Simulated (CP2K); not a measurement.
# CH2BFOS (SMILES OB1SC1F), step by step

Aim: a geometry optimisation (AM1), then a structure relaxation, then a band of images between two shapes (AM1) of CH2BFOS. 

The calculation is run with CP2K 2026.2.

4 further runs of the same task are left out: 2 that didn't finish, 2 set aside as unsound or not needed.

## Step 1: Starting point

CH2BFOS: 7 atoms, total charge 0, spin state singlet. SMILES: `OB1SC1F`. Geometry: relaxed at GFN2-xTB. This is one conformer, not always the lowest. The run starts from this shape.

Bond lengths: O1–B2 1.319 Å, B2–S3 1.751 Å, B2–C4 1.547 Å, S3–C4 1.860 Å, C4–F5 1.371 Å, O1–H6 0.958 Å, C4–H7 1.086 Å. Some angles: O1–B2–S3 141.8°, O1–B2–C4 149.8°, S3–B2–C4 68.3°, B2–S3–C4 50.6°, B2–C4–S3 61.0°, B2–C4–F5 121.6°, S3–C4–F5 115.1°, B2–O1–H6 120.0°, B2–C4–H7 127.4°, S3–C4–H7 113.0°.

## Step 2: A geometry optimisation at AM1 (run 1)

The input, run.inp:

```
&GLOBAL
  PROJECT_NAME run
  RUN_TYPE GEO_OPT
  PRINT_LEVEL LOW
&END GLOBAL

# ionic moves
&MOTION
  &GEO_OPT
    OPTIMIZER LBFGS
    MAX_ITER 100
    MAX_FORCE 4.5E-04
    RMS_FORCE 3.0E-04
  &END GEO_OPT
  &PRINT
    &TRAJECTORY
      &EACH
        GEO_OPT 1
      &END EACH
    &END TRAJECTORY
    &FORCES ON
      &EACH
        GEO_OPT 1
      &END EACH
    &END FORCES
    &RESTART OFF
    &END RESTART
    &RESTART_HISTORY OFF
    &END RESTART_HISTORY
  &END PRINT
&END MOTION

&FORCE_EVAL
  METHOD QS
  &DFT
    CHARGE 0
    MULTIPLICITY 1
    # Quickstep
    &QS
      METHOD AM1
      EPS_DEFAULT 1.0E-10
      &SE
        &COULOMB
          CUTOFF [angstrom] 50
          RC_RANGE [angstrom] 0
        &END COULOMB
        &EXCHANGE
          CUTOFF [angstrom] 50
          RC_RANGE [angstrom] 0
        &END EXCHANGE
      &END SE
    &END QS
    # isolated system
    &POISSON
      PERIODIC NONE
      POISSON_SOLVER ANALYTIC
    &END POISSON
    # self-consistent field
    &SCF
      SCF_GUESS ATOMIC
      EPS_SCF 1.0E-06
      MAX_SCF 150
      ADDED_MOS 2
      &DIAGONALIZATION
        ALGORITHM STANDARD
      &END DIAGONALIZATION
      &MIXING
        METHOD DIRECT_P_MIXING
        ALPHA 0.4
      &END MIXING
    &END SCF
    &PRINT
      &MOMENTS
        PERIODIC F
        REFERENCE COM
        MAX_MOMENT 1
      &END MOMENTS
      &MULLIKEN OFF
      &END MULLIKEN
      &HIRSHFELD OFF
      &END HIRSHFELD
    &END PRINT
  &END DFT
  # structure
  &SUBSYS
    # box in angstrom
    &CELL
      ABC [angstrom] 13.1 12.6 13.2
      PERIODIC NONE
    &END CELL
    &COORD
      O     -1.150400     0.212280     1.421320
      B     -0.281920    -0.232260     0.533410
      S      0.816040    -1.561390     0.228730
      C      0.494820    -0.039780    -0.790820
      F      1.549850     0.831510    -0.883920
      H     -1.581140     1.057480     1.287530
      H      0.152760    -0.267840    -1.796250
    &END COORD
    &TOPOLOGY
      &CENTER_COORDINATES
      &END CENTER_COORDINATES
    &END TOPOLOGY
  &END SUBSYS
&END FORCE_EVAL
```

Launch:

```
$ OMP_NUM_THREADS=1 cp2k.psmp -i run.inp -o run.out
```

What it wrote:

```text
CP2K| version string:                                       CP2K version 2026.2
 CP2K| Input file name                                                   run.inp

 GLOBAL| Basis set file name                                           BASIS_SET
 GLOBAL| Potential file name                                           POTENTIAL
 GLOBAL| Coordinate file name                                      __STD_INPUT__
 GLOBAL| Method name                                                        CP2K
 GLOBAL| Project name                                                        run
 GLOBAL| Run type                                                        GEO_OPT
 GLOBAL| FFT library                                                       FFTW3
 GLOBAL| Diagonalization library                                       ScaLAPACK
 GLOBAL| Global print level                                                  LOW
 GLOBAL| Total number of message passing processes                             1
 GLOBAL| Number of threads for this process                                    1
 GLOBAL| CPU model name                                                  UNKNOWN

 GENERATE|  Preliminary Number of Bonds generated:                             0
 GENERATE|  Achieved consistency in connectivity generation.

                                   2008 - 2015

 SEMIEMPIRICAL|                             Coulomb Integral cutoff/taper values
 SEMIEMPIRICAL| Cutoff [a.u.]                                             94.486
 SEMIEMPIRICAL| Taper  [a.u.]                                             94.486
 SEMIEMPIRICAL| Range  [a.u.]                                              0.000

 SEMIEMPIRICAL|                            Exchange Integral cutoff/taper values
 SEMIEMPIRICAL| Cutoff [a.u.]                                             94.486
 SEMIEMPIRICAL| Taper  [a.u.]                                             94.486
 SEMIEMPIRICAL| Range  [a.u.]                                              0.000

 TOTAL NUMBERS AND MAXIMUM NUMBERS

  Total number of            - Atomic kinds:                                   6
                             - Atoms:                                          7
                             - Shell sets:                                    12
                             - Shells:                                        12
                             - Primitive Cartesian functions:                 72
                             - Cartesian basis functions:                     22
                             - Spherical basis functions:                     22

  Maximum angular momentum of the orbital basis functions:                     1

 SCF PARAMETERS         Density guess:                                    ATOMIC
                        --------------------------------------------------------
                        max_scf:                                             150
                        max_scf_history:                                       0
                        max_diis:                                              4
                        --------------------------------------------------------
                        eps_scf:                                        1.00E-06
                        eps_scf_history:                                0.00E+00
                        eps_diis:                                       1.00E-01
                        eps_eigval:                                     1.00E-05
                        --------------------------------------------------------
                        level_shift [a.u.]:                             0.000000
                        added MOs                                         2    0
                        --------------------------------------------------------
                        Mixing method:                           DIRECT_P_MIXING
                        --------------------------------------------------------
                        No outer SCF

 *******************************************************************************
 ***                     STARTING GEOMETRY OPTIMIZATION                      ***
 ***                                 L-BFGS                                  ***
 *******************************************************************************

 L-BFGS| RUNNING THE L-BFGS-B CODE
 L-BFGS| Machine precision = 2.220D-16

 L-BFGS| N =           21    M =            5
 L-BFGS| This problem is unconstrained.

 L-BFGS| At X0         0 variables are exactly at the bounds

 --------------------------
 OPTIMIZATION STEP:      1
 --------------------------

 Extrapolation method: initial_guess

 Number of electrons:                                                         28
 Number of occupied orbitals:                                                 14
 Number of molecular orbitals:                                                16

 Number of orbital functions:                                                 22
 Number of independent orbital functions:                                     22

 SCF WAVEFUNCTION OPTIMIZATION

[... 28 lines left out ...]
  Total energy [eV]:                                        -1225.41739201324276
[... 52 lines left out ...]
  Total energy [eV]:                                        -1215.82224691501870
[... 50 lines left out ...]
  Total energy [eV]:                                        -1225.47370131946104
[... 23 lines left out ...]
 OPT| Maximum step size is converged                                          NO
[... 51 lines left out ...]
  *** SCF run converged in    18 steps ***
[... 29 lines left out ...]
 OPT| Convergence limit for maximum step size                       0.0030000000
[... 31 lines left out ...]
  Step     Update method      Time    Convergence         Total energy    Change
[... 42 lines left out ...]
 OPT| Total energy [hartree]                                      -45.0386283773
[... 18 lines left out ...]
 OPT| RMS gradient is converged                                               NO
[... 50 lines left out ...]
 SE_DIPOLE| Derivative [a.u.]       0.00000000       0.00000000       0.00000000
[... 26 lines left out ...]
 OPT| Convergence limit for RMS gradient                            0.0003000000
[... 48 lines left out ...]
 SE_DIPOLE| Moment [Debye]          2.24822004      -2.01646391       0.82288159
[... 24 lines left out ...]
 OPT| Maximum gradient is converged                                           NO
[... 49 lines left out ...]
 SE_DIPOLE| Moment [a.u.]           0.90099221      -0.80366422       0.30660747
[... 24 lines left out ...]
 OPT| Convergence limit for maximum gradient                        0.0004500000
[... 48 lines left out ...]
 SE_DIPOLE| Dipole type                                             non-periodic
[... 22 lines left out ...]
 OPT| RMS step size is converged                                              NO
[... 49 lines left out ...]
  Heat of formation [kcal/mol]:                               -94.40272894975607
[... 23 lines left out ...]
 OPT| Convergence limit for RMS step size                           0.0015000000
[... 49 lines left out ...]
  Total energy [eV]:                                        -1225.62021545126618
[... 44 lines left out ...]
  Total energy [eV]:                                        -1225.64622567288166
[... 23 lines left out ...]
 OPT| Maximum step size is converged                                          NO
[... 46 lines left out ...]
  *** SCF run converged in    13 steps ***
[... 29 lines left out ...]
 OPT| Convergence limit for maximum step size                       0.0030000000
[... 31 lines left out ...]
  Step     Update method      Time    Convergence         Total energy    Change
[... 39 lines left out ...]
 OPT| Total energy [hartree]                                      -45.0423100055
[... 18 lines left out ...]
 OPT| RMS gradient is converged                                               NO
[... 48 lines left out ...]
 SE_DIPOLE| Derivative [a.u.]       0.00000000       0.00000000       0.00000000
[... 26 lines left out ...]
 OPT| Convergence limit for RMS gradient                            0.0003000000
[... 46 lines left out ...]
 SE_DIPOLE| Moment [Debye]          2.03972261      -1.79940467       0.76300052
[... 24 lines left out ...]
 OPT| Maximum gradient is converged                                           NO
[... 47 lines left out ...]
 SE_DIPOLE| Moment [a.u.]           0.80126403      -0.70889256       0.30588437
[... 24 lines left out ...]
 OPT| Convergence limit for maximum gradient                        0.0004500000
[... 47 lines left out ...]
 SE_DIPOLE| Dipole type                                             non-periodic
[... 22 lines left out ...]
 OPT| RMS step size is converged                                             YES
[... 48 lines left out ...]
  Heat of formation [kcal/mol]:                               -95.12578361667703
[... 23 lines left out ...]
 OPT| Convergence limit for RMS step size                           0.0015000000
[... 47 lines left out ...]
  Total energy [eV]:                                        -1225.66822494611142
[... 23 lines left out ...]
 OPT| Maximum step size is converged                                         YES
[... 42 lines left out ...]
  *** SCF run converged in     9 steps ***
[... 1 line left out ...]
  Core-core repulsion energy [eV]:                           1859.18546674259437
  Core Hamiltonian energy [eV]:                             -2005.85467817736685
  Two-electron integral energy [eV]:                        -2157.99807405166393
  Electronic energy [eV]:                                   -3084.85371520319859

  Total energy [eV]:                                        -1225.66824846060422

  Atomic reference energy [eV]:                              1221.54316806285033
  Heat of formation [kcal/mol]:                               -95.12662135969744

 SE_DIPOLE| Dipole type                                             non-periodic
 SE_DIPOLE| Moment [a.u.]           0.80463535      -0.70526672       0.31219296
 SE_DIPOLE| Moment [Debye]          2.04517886      -1.79260902       0.79351527
 SE_DIPOLE| Derivative [a.u.]       0.00000000       0.00000000       0.00000000

 ENERGY| Total FORCE_EVAL ( QS ) energy [hartree]            -45.042481298330287

 L-BFGS| At iterate   18    f= -4.50425D+01    |proj g|=  2.93915D-04

 OPT| **************************************************************************
 OPT| Step number                                                             18
 OPT| Optimization method                                                  LBFGS
 OPT| Total energy [hartree]                                      -45.0424812983
 OPT| Effective energy change [hartree]                            -0.0000008641
 OPT| Decrease in energy                                                     YES
 OPT| Used time [s]                                                        0.024
 OPT|
 OPT| Maximum step size                                             0.0005907207
 OPT| Convergence limit for maximum step size                       0.0030000000
 OPT| Maximum step size is converged                                         YES
 OPT|
 OPT| RMS step size                                                 0.0003118781
 OPT| Convergence limit for RMS step size                           0.0015000000
 OPT| RMS step size is converged                                             YES
 OPT|
 OPT| Maximum gradient                                              0.0002939148
 OPT| Convergence limit for maximum gradient                        0.0004500000
 OPT| Maximum gradient is converged                                          YES
 OPT|
 OPT| RMS gradient                                                  0.0001499972
 OPT| Convergence limit for RMS gradient                            0.0003000000
 OPT| RMS gradient is converged                                              YES
 OPT| **************************************************************************
 OPT| Estimated peak process memory after this step [MiB]                    139

 *******************************************************************************
 ***                    GEOMETRY OPTIMIZATION COMPLETED                      ***
 *******************************************************************************

 write_final_structure: Optimization converged, writing XYZ file gladly:
  run-FINAL-1_18.xyz

 write_final_structure: Optimization converged, writing CIF file gladly:
  run-FINAL-1_18.cif

 write_final_structure: Done!

                    Reevaluating energy at the minimum

 Extrapolation method: ASPC

 Number of electrons:                                                         28
 Number of occupied orbitals:                                                 14
 Number of molecular orbitals:                                                16

 Number of orbital functions:                                                 22
 Number of independent orbital functions:                                     22

 SCF WAVEFUNCTION OPTIMIZATION

  Step     Update method      Time    Convergence         Total energy    Change
  ------------------------------------------------------------------------------
     1 P_Mix/Diag. 0.40E+00    0.0     0.00094257       -45.0424742404 -4.50E+01
     2 P_Mix/Diag. 0.40E+00    0.0     0.00067003       -45.0424764871 -2.25E-06
     3 DIIS/Diag.  0.63E-04    0.0     0.00069590       -45.0424780866 -1.60E-06
     4 DIIS/Diag.  0.28E-04    0.0     0.00006042       -45.0424812762 -3.19E-06
     5 DIIS/Diag.  0.47E-04    0.0     0.00004089       -45.0424812415  3.48E-08
     6 DIIS/Diag.  0.35E-04    0.0     0.00012248       -45.0424812665 -2.50E-08
     7 DIIS/Diag.  0.68E-06    0.0     0.00000147       -45.0424812983 -3.18E-08
     8 DIIS/Diag.  0.31E-06    0.0     0.00000075       -45.0424812983 -1.06E-11

  *** SCF run converged in     8 steps ***

  Core-core repulsion energy [eV]:                           1859.18546674259437
  Core Hamiltonian energy [eV]:                             -2005.85475590857391
  Two-electron integral energy [eV]:                        -2157.99791858909612
  Electronic energy [eV]:                                   -3084.85371520312219

  Total energy [eV]:                                        -1225.66824846052759

  Atomic reference energy [eV]:                              1221.54316806285033
  Heat of formation [kcal/mol]:                               -95.12662135792732

 SE_DIPOLE| Dipole type                                             non-periodic
 SE_DIPOLE| Moment [a.u.]           0.80463612      -0.70526824       0.31219280
 SE_DIPOLE| Moment [Debye]          2.04518084      -1.79261289       0.79351487
 SE_DIPOLE| Derivative [a.u.]       0.00000000       0.00000000       0.00000000

 ENERGY| Total FORCE_EVAL ( QS ) energy [hartree]            -45.042481298326756

 MEMORY| Estimated peak process memory [MiB]                                 139

 -------------------------------------------------------------------------------
 -                                                                             -
 -                                T I M I N G                                  -
 -                                                                             -
 -------------------------------------------------------------------------------
 SUBROUTINE                       CALLS  ASD         SELF TIME        TOTAL TIME
                                MAXIMUM       AVERAGE  MAXIMUM  AVERAGE  MAXIMUM
 CP2K                                 1  1.0    0.004    0.004    0.668    0.668
 cp_geo_opt                           1  2.0    0.000    0.000    0.657    0.657
 geoopt_lbfgs                         1  3.0    0.001    0.001    0.657    0.657
 cp_eval_at                          22  5.0    0.004    0.004    0.647    0.647
 cp_opt_gopt_step                    18  4.0    0.003    0.003    0.636    0.636
 qs_forces                           21  6.0    0.002    0.002    0.624    0.624
 qs_energies                         22  6.9    0.001    0.001    0.600    0.600
 scf_env_do_scf                      22  7.9    0.001    0.001    0.536    0.536
 scf_env_do_scf_inner_loop          271  8.9    0.020    0.020    0.535    0.535
 qs_scf_new_mos                     271  9.9    0.004    0.004    0.370    0.370
 calculate_dm_sparse                292 10.9    0.002    0.002    0.255    0.255
 cp_dbcsr_plus_fm_fm_t              292 11.9    0.004    0.004    0.252    0.252
 dbcsr_multiply_generic             292 12.9    0.013    0.013    0.191    0.191
 rebuild_ks_matrix                  292 10.7    0.001    0.001    0.122    0.122
 build_se_fock_matrix               292 11.7    0.004    0.004    0.121    0.121
 -------------------------------------------------------------------------------

 -------------------------------------------------------------------------------
```

Run time: 1.1 s. Hardware: 1 thread of Arm Neoverse N1, shared host; peak memory 0.14 GiB.

The path in brief:

| step | energy from the first frame kept (eV) | largest force (eV/Å) |
| --- | --- | --- |
| 1 | 0.0000 | 1.0388 |
| 2 | -0.0341 | 0.9056 |
| 3 | -0.0897 | 0.7656 |
| 4 | -0.1017 | 1.0585 |
| 5 | -0.1170 | 0.4664 |
| 6 | -0.1284 | 0.3268 |
| 7 | -0.1394 | 0.5615 |
| 8 | -0.1632 | 0.7287 |
| 9 | -0.1725 | 1.0693 |
| 10 | -0.1865 | 0.3001 |
| 11 | -0.1899 | 0.1537 |
| 12 | -0.1930 | 0.1205 |
| 13 | -0.1940 | 0.0778 |
| 14 | -0.1942 | 0.0679 |
| 15 | -0.1944 | 0.0456 |
| 16 | -0.1945 | 0.0412 |
| 17 | -0.1945 | 0.0606 |
| 18 | -0.1945 | 0.0194 |
| 19 | -0.1945 | 0.0194 |

After the run. Bond lengths: O1–B2 1.313 Å, B2–S3 1.722 Å, B2–C4 1.552 Å, S3–C4 1.893 Å, C4–F5 1.351 Å, O1–H6 0.967 Å, C4–H7 1.105 Å. Some angles: O1–B2–S3 146.9°, O1–B2–C4 142.7°, S3–B2–C4 70.4°, B2–S3–C4 50.6°, B2–C4–S3 59.0°, B2–C4–F5 122.6°, S3–C4–F5 120.6°, B2–O1–H6 106.9°, B2–C4–H7 118.3°, S3–C4–H7 113.1°.

[end of part 1 of 3]
